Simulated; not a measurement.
**Zr3AlN: one candidate of a structure search**

Aim: relax a trial structure of Zr3AlN and see where it ends.

Program: an electronic-structure code. Level of theory: DFT PBE, scalar-relativistic, plane waves, PAW. These are calculated values, not measurements.

2 further runs of the same task are left out: 1 that didn't finish, 1 set aside as unsound or not needed.

### Step 1. Starting point

Symmetry: P4/mmm, No. 123, tetragonal system. Conventional cell: a = 4.377 Å, b = 4.377 Å, c = 4.334 Å, α = 90.00°, β = 90.00°, γ = 90.00°. Zr (site symmetry 4/mmm) is surrounded by 8 Zr at 3.08 Å and 4 N at 3.10 Å. Zr (site symmetry mmm) is surrounded by 2 Al at 2.19 Å. Around Al (site symmetry 4/mmm) lie 2 N at 2.17 Å and 4 Zr at 2.19 Å. N (site symmetry 4/mmm) is surrounded by 2 Al at 2.17 Å and 12 Zr at 3.08 to 3.10 Å.

As a file:

```xyz
5
Lattice="4.3771 0.0000 0.0000 0.0000 4.3771 0.0000 0.0000 0.0000 4.3341" Properties=species:S:1:pos:R:3 pbc="T T T"
Zr    0.0000    0.0000    2.1671
Zr    2.1885    0.0000    0.0000
Zr    0.0000    2.1885    0.0000
Al    2.1885    2.1885    0.0000
N     2.1885    2.1885    2.1671
```

Recipe of the guess: random cell by space group and Wyckoff sites (P4/mmm, No. 123). Its size is a rough estimate.

### Step 2. A first look at the guess

input.yaml reads:

```yaml
crystal:
  lattice:
    - [4.37708581, 0.0, 0.0]
    - [0.0, 4.37708581, 0.0]
    - [0.0, 0.0, 4.33411754]
  atoms:
    - { symbol: Zr, position: [0.0, 0.0, 0.5] }
    - { symbol: Zr, position: [0.5, 0.0, 0.0] }
    - { symbol: Zr, position: [0.0, 0.5, 0.0] }
    - { symbol: Al, position: [0.5, 0.5, 0.0] }
    - { symbol: "N", position: [0.5, 0.5, 0.5] }
basis:
  ecutwfc: 420
kpoints:
  mp_grid: { grid: [4, 4, 4] }
hamiltonian:
  xc: pbe
scf:
  occupations: { method: gaussian, width: 0.1 }
  lower_state_search: "off"
output:
  forces: true
  stress: true
  eigenvalues: true
```

Run with:

```
> dft run input.yaml --threads 1 --pin off --max-ram 2560MiB --backend cpu --events-out ev --progress --plain --runs-dir out
```

Output (excerpt; [...] marks lines left out):

```text
Warning: RAYON_NUM_THREADS=1 ignored (pool sized by the plan → 1); use --threads N
[...]
Pseudopotentials: kind: paw
Pseudopotential: Zr, paw, valence charge 12, recommended cutoff 420 eV (normal), Zr.paw
Pseudopotential: Al, paw, valence charge 3, recommended cutoff 420 eV (normal), Al.paw
Pseudopotential: N, paw, valence charge 5, recommended cutoff 420 eV (normal), N.paw
Functional definition: PBE
[...]
Crystal: 5 atoms, lattice volume = 83.037 Å³
Basis set: ecut = 420 eV, 1623 PW (Γ), exchange–correlation on 60×60×60 points (8 copies of the dense FFT grid, shifted against one another)
Bands: 27, of which v1, the nominal top of the filled ones, is band 22 counted from 1 (21 counted from 0)
Symmetry: 16 space group operations
[...]
SCF converged after 7 iterations
Free energy (F): -13463.846937 eV
[...]
E sigma→0 (E₀):  -13463.826318 eV
Entropy (-TS):   -0.041238 eV (-8.248 meV/atom)
Fermi energy:    13.906541 eV
[...]
--- Forces (eV/Å), atoms counted from 1 ---
  atom   1  Zr    -0.00000000    -0.00000000     0.00000000
  atom   2  Zr    -0.00000000     0.00000000     0.00000000
  atom   3  Zr     0.00000000     0.00000000     0.00000000
  atom   4  Al     0.00000000    -0.00000000     0.00000000
  atom   5  N      0.00000000     0.00000000     0.00000000
[...]
--- Stress (GPa, compression-positive) ---
       49.741573       0.000000       0.000000
        0.000000      49.741573       0.000000
        0.000000       0.000000      -8.335674
  P = ⅓ Tr σ = 30.3825 GPa (303.825 kbar)
--- Band table (eV; the first three rows and the last of 18) ---
[... band rows left out ...]
[...]
```

Wall time 1.6 s (1 thread of Intel Xeon Platinum 8488C (Sapphire Rapids), shared host); peak memory 0.41 GiB.

The probe gives pressure 30.4 GPa, largest force 0.00 eV/Å, gap on this mesh none (metal). A guess like this is first relaxed loosely on the coarse mesh.

### Step 3. Rough relaxation on the coarse mesh

input.yaml, as its differences from that of step 2:

```diff
@@ -24 +24,6 @@
   eigenvalues: true
+relax:
+  adjacent_minimum: "off"
+  f_tol: 0.04
+  max_steps: 70
+  cell: { stress_tol: 0.4 }
```

Run with:

```
> dft run input.yaml --threads 1 --pin off --max-ram 2560MiB --backend cpu --events-out ev --progress --plain --runs-dir out
```

Output:

```text
Warning: RAYON_NUM_THREADS=1 ignored (pool sized by the plan → 1); use --threads N
Engine: dft, x86_64-unknown-linux-gnu
[... 5 set-up lines as earlier in the session ...]
  parameter kappa = 0.804
  parameter beta = 0.06672455060314922
  exchange = pbe_x(kappa = kappa, mu = beta*pi^2/3)
  correlation = pbe_c(beta = beta)
Crystal: 5 atoms, lattice volume = 83.037 Å³
Basis set: ecut = 420 eV, 1623 PW (Γ), exchange–correlation on 60×60×60 points (8 copies of the dense FFT grid, shifted against one another)
Bands: 27, of which v1, the nominal top of the filled ones, is band 22 counted from 1 (21 counted from 0)
[... 1 set-up line as earlier in the session ...]
Space group: P4/mmm (ITA 123), of the structure as read, at distance tolerance 4.4e-5 Å
k-points: 18 of 64
Non-local potential: Zr, projectors of the file, l = 0: 3, l = 1: 2, l = 2: 2, l = 3: 2
Non-local potential: Al, projectors of the file, l = 0: 2, l = 1: 2, l = 2: 1
Non-local potential: N, projectors of the file, l = 0: 2, l = 1: 2, l = 2: 1
PAW form: soft (Blöchl's): semilocal exchange-correlation on the pseudo side does not see the compensation charge
PAW one-centre angular grid: Zr, 590 points (default); XC on 64 Gauss nodes
PAW one-centre angular grid: Al, 110 points (default); XC on 64 Gauss nodes
PAW one-centre angular grid: N, 110 points (default); XC on 64 Gauss nodes
Initial density: superposition of atomic densities (neutral atoms: chi_scale 0, normalization atom), corrected by the library's trained network
Initial wavefunctions: pseudopotential atomic-orbital guess
Functional: x = pbe(κ = 0.804, μ = 0.2195149727645171), c = pbe(β = 0.06672455060314922)
SCF iter   1: F=—  HF=-13463.878217 eV  |F-HF|=—  |Δ(HF+E_count)|=         —  Δρ=1.10e-2  dr2=1.59e-1  ethr=1.77e-3  ⟨swp⟩=4.6  Hψ=2057  notcnv=0
preconditioner: auto → Kerker (q_TF=auto, 2.454 Å⁻¹)  [metal: Δε(μ)=0.032 eV  Ē_g=4.944 eV  σ=0.100 eV  W_gap=0.18  n_scr=18 (ndim 8)  ℏωp=18.2 eV  f_vac=0.000  D(μ)=7.14/eV (n_scr^D=80)]
SCF iter   2: F=—  HF=-13463.855058 eV  |F-HF|=—  |Δ(HF+E_count)|=   2.32e-2  Δρ=5.92e-3  dr2=4.37e-2  ethr=3.62e-4  ⟨swp⟩=1.1  Hψ=632  notcnv=0
SCF iter   3: F=—  HF=-13463.847130 eV  |F-HF|=—  |Δ(HF+E_count)|=   7.93e-3  Δρ=8.91e-4  dr2=7.58e-4  ethr=9.93e-5  ⟨swp⟩=2.0  Hψ=595  notcnv=0
SCF iter   4: F=—  HF=-13463.847077 eV  |F-HF|=—  |Δ(HF+E_count)|=   5.28e-5  Δρ=1.84e-4  dr2=4.40e-5  ethr=1.72e-6  ⟨swp⟩=2.2  Hψ=709  notcnv=0
SCF iter   5: F=—  HF=-13463.846937 eV  |F-HF|=—  |Δ(HF+E_count)|=   1.40e-4  Δρ=5.59e-5  dr2=2.64e-6  ethr=1.00e-7  ⟨swp⟩=2.1  Hψ=627  notcnv=0  defer=3
SCF iter   6: F=—  HF=-13463.846937 eV  |F-HF|=—  |Δ(HF+E_count)|=   4.36e-8  Δρ=1.20e-5  dr2=1.54e-7  ethr=5.99e-9  ⟨swp⟩=1.7  Hψ=618  notcnv=0  defer=4
SCF iter   7: F=-13463.846937 eV  HF=-13463.846937 eV  |F-HF|=2.82e-9  |Δ(HF+E_count)|=   1.36e-9  Δρ=2.79e-6  dr2=8.81e-9  ethr=2.27e-10  ⟨swp⟩=5.4  Hψ=1592  notcnv=0
SCF 1 converged in 7 iterations: F = -13463.846937 eV  dr2 = 8.81e-9
relax step   1: F+E_penalty+E_count = -13463.84693715 eV  Δ(F+E_penalty+E_count) = +0.000e0 eV  max|allowed force component| = 1.567e-29 eV/Å  Δτ_max = 0.0000 Å  P = +30.382 GPa  Ω = 83.037 Å³  (7 SCF iters, dr2 threshold 1.00e-7 eV, accepted)
Crystal: 5 atoms, lattice volume = 90.341 Å³
Basis set: ecut = 420 eV, 1767 PW (Γ), exchange–correlation on 60×60×60 points (8 copies of the dense FFT grid, shifted against one another)
Initial density: handed on by an earlier stage of this run
Initial wavefunctions: those handed on with the density
iter 1 solved again at ethr=2.96e-3 eV; its pass at ethr=3.10e-3 eV (dr2=1.30e0 eV) is discarded
SCF iter   1: F=—  HF=-13466.143667 eV  |F-HF|=—  |Δ(HF+E_count)|=         —  Δρ=2.33e-2  dr2=1.31e0  ethr=2.96e-3  ⟨swp⟩=1.0  Hψ=2649  notcnv=0
preconditioner: auto → Resta (q_TF=auto, 2.420 Å⁻¹)  ε∞=14.3  [insulator: Δε(μ)=0.111 eV  Ē_g=4.788 eV  σ=0.100 eV  W_gap=0.55  n_scr=18 (ndim 8)  ℏωp=17.5 eV  f_vac=0.000  D(μ)=6.38/eV (n_scr^D=80)  ε∞_Penn≈14.3]
SCF iter   2: F=—  HF=-13465.986476 eV  |F-HF|=—  |Δ(HF+E_count)|=   1.57e-1  Δρ=9.20e-3  dr2=2.14e-1  ethr=2.96e-3  ⟨swp⟩=1.4  Hψ=507  notcnv=0
preconditioner: auto → Kerker (q_TF=auto, 2.420 Å⁻¹)  [metal: Δε(μ)=0.017 eV  Ē_g=4.757 eV  σ=0.100 eV  W_gap=0.10  n_scr=18 (ndim 8)  ℏωp=17.5 eV  f_vac=0.000  D(μ)=6.81/eV (n_scr^D=80)]
SCF iter   3: F=—  HF=-13465.954812 eV  |F-HF|=—  |Δ(HF+E_count)|=   3.17e-2  Δρ=2.02e-3  dr2=5.77e-3  ethr=4.86e-4  ⟨swp⟩=1.9  Hψ=672  notcnv=0
SCF iter   4: F=—  HF=-13465.953484 eV  |F-HF|=—  |Δ(HF+E_count)|=   1.33e-3  Δρ=4.16e-4  dr2=2.73e-4  ethr=1.31e-5  ⟨swp⟩=2.0  Hψ=709  notcnv=0
SCF iter   5: F=—  HF=-13465.953567 eV  |F-HF|=—  |Δ(HF+E_count)|=   8.31e-5  Δρ=1.24e-4  dr2=1.19e-5  ethr=6.20e-7  ⟨swp⟩=2.0  Hψ=569  notcnv=0
SCF iter   6: F=—  HF=-13465.953571 eV  |F-HF|=—  |Δ(HF+E_count)|=   3.30e-6  Δρ=2.44e-5  dr2=5.42e-7  ethr=2.71e-8  ⟨swp⟩=2.0  Hψ=642  notcnv=0
SCF iter   7: F=-13465.953571 eV  HF=-13465.953571 eV  |F-HF|=1.86e-9  |Δ(HF+E_count)|=   1.46e-7  Δρ=3.45e-6  dr2=7.73e-9  ethr=1.14e-9  ⟨swp⟩=5.4  Hψ=1737  notcnv=0
SCF 2 converged in 7 iterations: F = -13465.953571 eV  dr2 = 7.73e-9
relax step   2: F+E_penalty+E_count = -13465.95357095 eV  Δ(F+E_penalty+E_count) = -2.107e0 eV  max|allowed force component| = 1.728e-29 eV/Å  Δτ_max = 0.0000 Å  P = +15.604 GPa  Ω = 90.341 Å³  energy of the carried Pulay correction = -6.228e-3 eV  (7 SCF iters, dr2 threshold 5.00e-7 eV, accepted)
Crystal: 5 atoms, lattice volume = 94.080 Å³
Basis set: ecut = 420 eV, 1833 PW (Γ), exchange–correlation on 60×60×60 points (8 copies of the dense FFT grid, shifted against one another)
iter 1 solved again at ethr=2.11e-3 eV; its pass at ethr=3.10e-3 eV (dr2=9.27e-1 eV) is discarded
SCF iter   1: F=—  HF=-13467.721343 eV  |F-HF|=—  |Δ(HF+E_count)|=         —  Δρ=1.98e-2  dr2=9.31e-1  ethr=2.11e-3  ⟨swp⟩=1.0  Hψ=2912  notcnv=0
preconditioner: auto → Kerker (q_TF=auto, 2.404 Å⁻¹)  [metal: Δε(μ)=0.049 eV  Ē_g=4.661 eV  σ=0.100 eV  W_gap=0.27  n_scr=18 (ndim 8)  ℏωp=17.1 eV  f_vac=0.000  D(μ)=7.20/eV (n_scr^D=84)]
SCF iter   2: F=—  HF=-13467.607126 eV  |F-HF|=—  |Δ(HF+E_count)|=   1.14e-1  Δρ=8.35e-3  dr2=1.63e-1  ethr=2.11e-3  ⟨swp⟩=1.4  Hψ=500  notcnv=0
SCF iter   3: F=—  HF=-13467.581207 eV  |F-HF|=—  |Δ(HF+E_count)|=   2.59e-2  Δρ=1.74e-3  dr2=3.96e-3  ethr=3.70e-4  ⟨swp⟩=1.9  Hψ=613  notcnv=0
SCF iter   4: F=—  HF=-13467.580391 eV  |F-HF|=—  |Δ(HF+E_count)|=   8.16e-4  Δρ=3.42e-4  dr2=1.67e-4  ethr=9.00e-6  ⟨swp⟩=2.1  Hψ=708  notcnv=0
SCF iter   5: F=—  HF=-13467.580500 eV  |F-HF|=—  |Δ(HF+E_count)|=   1.09e-4  Δρ=9.51e-5  dr2=9.19e-6  ethr=3.80e-7  ⟨swp⟩=2.1  Hψ=649  notcnv=0
SCF iter   6: F=-13467.580501 eV  HF=-13467.580501 eV  |F-HF|=6.71e-8  |Δ(HF+E_count)|=   8.25e-7  Δρ=1.68e-5  dr2=2.02e-7  ethr=1.14e-9  ⟨swp⟩=4.8  Hψ=2223  notcnv=0
SCF 3 converged in 6 iterations: F = -13467.580501 eV  dr2 = 2.02e-7
relax step   3: F+E_penalty+E_count = -13467.58050062 eV  Δ(F+E_penalty+E_count) = -1.627e0 eV  max|allowed force component| = 1.006e-29 eV/Å  Δτ_max = 0.0000 Å  P = +7.449 GPa  Ω = 94.080 Å³  energy of the carried Pulay correction = -9.498e-3 eV  (6 SCF iters, dr2 threshold 5.00e-7 eV, accepted)
[... from here on, the SCF cycles and remarks between the steps are left out ...]
relax step   4: F+E_penalty+E_count = -13468.54092781 eV  Δ(F+E_penalty+E_count) = -9.604e-1 eV  max|allowed force component| = 1.489e-28 eV/Å  Δτ_max = 0.0000 Å  P = +5.096 GPa  Ω = 94.763 Å³  energy of the carried Pulay correction = -1.035e-2 eV  (6 SCF iters, dr2 threshold 5.00e-7 eV, accepted)
relax step   5: F+E_penalty+E_count = -13469.23525605 eV  Δ(F+E_penalty+E_count) = -6.943e-1 eV  max|allowed force component| = 1.653e-28 eV/Å  Δτ_max = 0.0000 Å  P = +4.322 GPa  Ω = 95.247 Å³  energy of the carried Pulay correction = -1.106e-2 eV  (6 SCF iters, dr2 threshold 5.00e-7 eV, accepted)
relax step   6: F+E_penalty+E_count = -13469.48802265 eV  Δ(F+E_penalty+E_count) = -2.528e-1 eV  max|allowed force component| = 1.388e-29 eV/Å  Δτ_max = 0.0000 Å  P = -0.952 GPa  Ω = 100.889 Å³  energy of the carried Pulay correction = -1.543e-2 eV  (6 SCF iters, dr2 threshold 5.00e-7 eV, accepted)
relax step   7: F+E_penalty+E_count = -13469.49241885 eV  Δ(F+E_penalty+E_count) = -4.396e-3 eV  max|allowed force component| = 7.573e-30 eV/Å  Δτ_max = 0.0000 Å  P = +0.296 GPa  Ω = 99.810 Å³  energy of the carried Pulay correction = -1.470e-2 eV  (6 SCF iters, dr2 threshold 5.00e-7 eV, accepted)
relax step   8: F+E_penalty+E_count = -13469.49282196 eV  Δ(F+E_penalty+E_count) = -4.031e-4 eV  max|allowed force component| = 2.840e-30 eV/Å  Δτ_max = 0.0000 Å  P = +0.010 GPa  Ω = 100.032 Å³  energy of the carried Pulay correction = -1.484e-2 eV  (6 SCF iters, dr2 threshold 5.00e-7 eV, accepted)
relax step   9: F+E_penalty+E_count = -13469.68553742 eV  Δ(F+E_penalty+E_count) = -1.927e-1 eV  max|allowed force component| = 4.418e-30 eV/Å  Δτ_max = 0.0000 Å  P = +1.767 GPa  Ω = 100.032 Å³  stress off target by 2.61e0 GPa  SCF on the basis re-selected at this cell (its energy is not comparable with the rows above)  (6 SCF iters)
relax step  10: F+E_penalty+E_count = -13469.70643776 eV  Δ(F+E_penalty+E_count) = -2.090e-2 eV  max|allowed force component| = 9.348e-30 eV/Å  Δτ_max = 0.0000 Å  P = +0.324 GPa  Ω = 102.081 Å³  energy of the carried Pulay correction = -1.457e-3 eV  (6 SCF iters, dr2 threshold 5.00e-7 eV, accepted)
relax step  11: F+E_penalty+E_count = -13469.70695887 eV  Δ(F+E_penalty+E_count) = -5.211e-4 eV  max|allowed force component| = 1.093e-29 eV/Å  Δτ_max = 0.0000 Å  P = -0.016 GPa  Ω = 102.613 Å³  energy of the carried Pulay correction = -1.870e-3 eV  (6 SCF iters, dr2 threshold 5.00e-7 eV, accepted)
Basis set: ecut = 420 eV, 1959 PW (Γ), exchange–correlation on 80×80×48 points (8 copies of the dense FFT grid, shifted against one another)
iter 1 solved again at ethr=1.38e-7 eV; its pass at ethr=3.10e-3 eV (dr2=6.06e-5 eV) is discarded
SCF iter   1: F=—  HF=-13469.708449 eV  |F-HF|=—  |Δ(HF+E_count)|=         —  Δρ=7.64e-5  dr2=1.12e-6  ethr=1.38e-7  ⟨swp⟩=3.1  Hψ=3418  notcnv=0
preconditioner: auto → Kerker (q_TF=auto, 2.369 Å⁻¹)  [metal: Δε(μ)=0.021 eV  Ē_g=4.481 eV  σ=0.100 eV  W_gap=0.12  n_scr=22 (ndim 8)  ℏωp=16.4 eV  f_vac=0.000  D(μ)=7.99/eV (n_scr^D=88)]
SCF iter   2: F=—  HF=-13469.708884 eV  |F-HF|=—  |Δ(HF+E_count)|=   4.35e-4  Δρ=3.82e-5  dr2=2.33e-7  ethr=2.54e-9  ⟨swp⟩=2.0  Hψ=638  notcnv=0
SCF iter   3: F=—  HF=-13469.708885 eV  |F-HF|=—  |Δ(HF+E_count)|=   1.28e-6  Δρ=5.61e-6  dr2=1.10e-8  ethr=5.29e-10  ⟨swp⟩=2.0  Hψ=649  notcnv=0
iter 4 did not close the SCF: its close was put off for the readings that it lacked (scf_convergence_deferred on its scf_iter line)
SCF iter   4: F=-13469.708885 eV  HF=-13469.708885 eV  |F-HF|=2.11e-9  |Δ(HF+E_count)|=   2.08e-8  Δρ=1.75e-6  dr2=7.87e-10  ethr=2.50e-11  ⟨swp⟩=2.0  Hψ=585  notcnv=0
iter 5 did not close the SCF: its close was put off for the readings that it lacked (scf_convergence_deferred on its scf_iter line)
SCF iter   5: F=-13469.708885 eV  HF=-13469.708885 eV  |F-HF|=1.22e-10  |Δ(HF+E_count)|=   2.17e-9  Δρ=5.07e-7  dr2=1.13e-10  ethr=1.79e-12  ⟨swp⟩=2.0  Hψ=619  notcnv=0
SCF iter   6: F=-13469.708885 eV  HF=-13469.708885 eV  |F-HF|=1.82e-12  |Δ(HF+E_count)|=  1.64e-10  Δρ=1.18e-7  dr2=1.03e-11  ethr=1.00e-12  ⟨swp⟩=2.0  Hψ=1397  notcnv=0
SCF 12 converged in 6 iterations: F = -13469.708885 eV  dr2 = 1.03e-11
relax step  12: F+E_penalty+E_count = -13469.70888503 eV  Δ(F+E_penalty+E_count) = -1.926e-3 eV  max|allowed force component| = 1.144e-29 eV/Å  Δτ_max = 0.0000 Å  P = -0.013 GPa  Ω = 102.613 Å³  stress off target by 4.28e-2 GPa  SCF on the basis re-selected at this cell (its energy is not comparable with the rows above)  (6 SCF iters)
basis re-selected at this cell: Δ(F+E_penalty+E_count) = -1.926e-3 eV, ΔP = +0.003 GPa vs the last step (what re-selecting the basis moved, of the pressure what is left beyond the Pulay correction that the steps carried, after the strain that the cell walked since its last selection, with what the two solves' SCF thresholds leave and, on support functions, any second-order correction that the steps lacked; it is no measure of the basis error at this ecutwfc). The dense FFT grid was sized anew with the basis: this SCF ran on 40×40×24 points, the steps before it on 36×36×24, so part of this shift can come from that change (see relax.cell in the input reference). This SCF's stress stands 4.28e-2 GPa from its target on what of the cell is left free (relax.cell.stress_tol is 4.00e-1 GPa) and its largest allowed force component is 1.14e-29 eV/Å (relax.f_tol is 4.00e-2 eV/Å): within both
SCF converged after 6 iterations
Free energy (F): -13469.708885 eV
Harris-Foulkes:  -13469.708885 eV  (|F-HF|=1.82e-12)
Internal energy: -13469.668939 eV  (E = F + TS)
E sigma→0 (E₀):  -13469.688912 eV
Entropy (-TS):   -0.039946 eV (-7.989 meV/atom)
Fermi energy:    10.871947 eV
--- Per-component energies (eV) ---
  E_band       = -366.977788
  E_kinetic    = 1145.157846
  E_local      = -2359.375063  (includes V_loc(G=0)·N_el)
  E_nonlocal   = 302.028909
  E_hartree    = 741.323112
  E_xc         = -580.932907
  E_vxc        = -672.800304  (∫ρ·V_xc dr)
  E_paw        = -9457.391336  (= ΣΔE_a)
  E_vpaw       = -264.635584  (= ΣTr[D̂ρ^β])
  E_aug_tail   = 0.000157  (compensation charges beyond the density's cutoff)
  E_ewald      = -3260.479656
  E_smearing   = -0.039946  (= −TS)
  E_closure    = 0.000000  (closes the sum)
  Σ components = -13469.708885   (vs F -13469.708885, Δ=0.00e0)
--- Forces (eV/Å), atoms counted from 1 ---
  atom   1  Zr     0.00000000     0.00000000     0.00000000
  atom   2  Zr     0.00000000     0.00000000     0.00000000
  atom   3  Zr     0.00000000     0.00000000     0.00000000
  atom   4  Al     0.00000000     0.00000000     0.00000000
  atom   5  N      0.00000000     0.00000000     0.00000000
  max |Σ_I F_I| component: 3.06e-29 eV/Å
--- Stress (GPa, compression-positive) ---
        0.002585       0.000000       0.000000
        0.000000       0.002585       0.000000
        0.000000       0.000000      -0.042774
  P = ⅓ Tr σ = -0.0125 GPa (-0.125 kbar)
--- Band table (eV; the first three rows and the last of 18) ---
  k-point 0: bands = ["-37.9965", "-37.9695", "-37.7666", "-16.2438", "-16.2438", "-16.0191", "-16.0191", "-16.0177", "-15.9469", "-15.5898", "-15.5875", "-15.5875", "-4.0454", "6.2675", "6.4753", "7.1769", "7.1769", "8.6992", "8.9253", "9.0860", "9.1383", "11.2402", "11.2402", "12.0772", "13.1515", "13.2406", "13.2406"]
  k-point 1: bands = ["-37.9813", "-37.9624", "-37.7678", "-16.1528", "-16.1528", "-16.0964", "-16.0491", "-16.0037", "-16.0037", "-15.7235", "-15.6698", "-15.6698", "-3.7659", "4.4588", "7.2539", "7.2539", "7.7454", "9.5921", "9.9840", "9.9850", "10.1633", "10.8189", "10.8189", "12.1072", "12.1072", "12.4589", "12.9809"]
  k-point 2: bands = ["-37.9654", "-37.9553", "-37.7696", "-16.1697", "-16.1493", "-16.0405", "-16.0405", "-15.9283", "-15.9283", "-15.8580", "-15.8336", "-15.8336", "-3.4418", "3.3549", "7.3220", "7.3220", "9.4360", "10.3194", "10.4645", "10.5620", "10.5620", "11.1767", "11.1978", "11.1978", "11.3639", "12.2626", "12.5759"]
  k-point 17: bands = ["-37.9601", "-37.9601", "-37.7695", "-16.2786", "-16.2786", "-16.2621", "-16.0829", "-15.9662", "-15.8970", "-15.7046", "-15.7046", "-15.5783", "-3.4801", "4.0200", "7.8085", "7.8085", "8.3297", "8.3297", "8.8493", "9.9737", "10.1528", "10.1643", "10.1643", "12.1644", "12.1880", "13.4328", "13.9619"]
--- Relaxed structure (10 steps of the walk, 10 accepted, 2 SCFs on fresh bases) ---
  F+E_penalty+E_count = -13469.70888503 eV   max|allowed force component| = 1.144e-29 eV/Å   (the final SCF, on the basis selected at the relaxed cell)
  cell:  # Å, volume = 102.6132 Å³
    - [5.399191833026422, -2.1134242040810473e-33, 0.0]
    - [-2.1134242040810473e-33, 5.399191833026422, 0.0]
    - [0.0, 0.0, 3.5200240570111743]
  atoms:
    - { symbol: Zr, position: [3.5116433167098975e-36, 1.7332629218450356e-36, 0.5] }
    - { symbol: Zr, position: [0.5, 8.08757559519119e-37, 0.0] }
    - { symbol: Zr, position: [6.058632091233799e-37, 0.5, 0.0] }
    - { symbol: Al, position: [0.5, 0.5, 0.0] }
    - { symbol: N, position: [0.5, 0.5, 0.5] }
```

Wall time 24 s (1 thread of Intel Xeon Platinum 8488C (Sapphire Rapids), shared host); peak memory 0.45 GiB.

Step by step:

```csv
step,E - E(step 1) (eV/cell),largest force component (eV/Å),pressure (GPa),volume (Å³)
1,0.0000,0.0000,30.38,83.04
2,-2.1066,0.0000,15.60,90.34
3,-3.7336,0.0000,7.45,94.08
4,-4.6940,0.0000,5.10,94.76
5,-5.3883,0.0000,4.32,95.25
6,-5.6411,0.0000,-0.95,100.89
7,-5.6455,0.0000,0.30,99.81
8,-5.6459,0.0000,0.01,100.03
9,-5.8386,0.0000,1.77,100.03
10,-5.8595,0.0000,0.32,102.08
11,-5.8600,0.0000,-0.02,102.61
12,-5.8619,0.0000,-0.01,102.61
```

Step 1 is the start. Steps 9, 12 each repeat the geometry before them on a plane-wave basis chosen anew, so the energy can jump there without any move.

|  | before | after | change |
| --- | --- | --- | --- |
| a (Å) | 4.377 | 5.399 | +23.4 % |
| b (Å) | 4.377 | 5.399 | +23.4 % |
| c (Å) | 4.334 | 3.520 | -18.8 % |
| volume (Å³/atom) | 16.61 | 20.52 | +23.6 % |
| shortest distance (Å) | 2.167 | 1.760 | -18.8 % |
| space group (0.01 Å) | P4/mmm | P4/mmm | same |

The run keeps the 16 symmetry operations of the start, so it could not have lowered the symmetry.

(Part 1 of 3 ends here.)
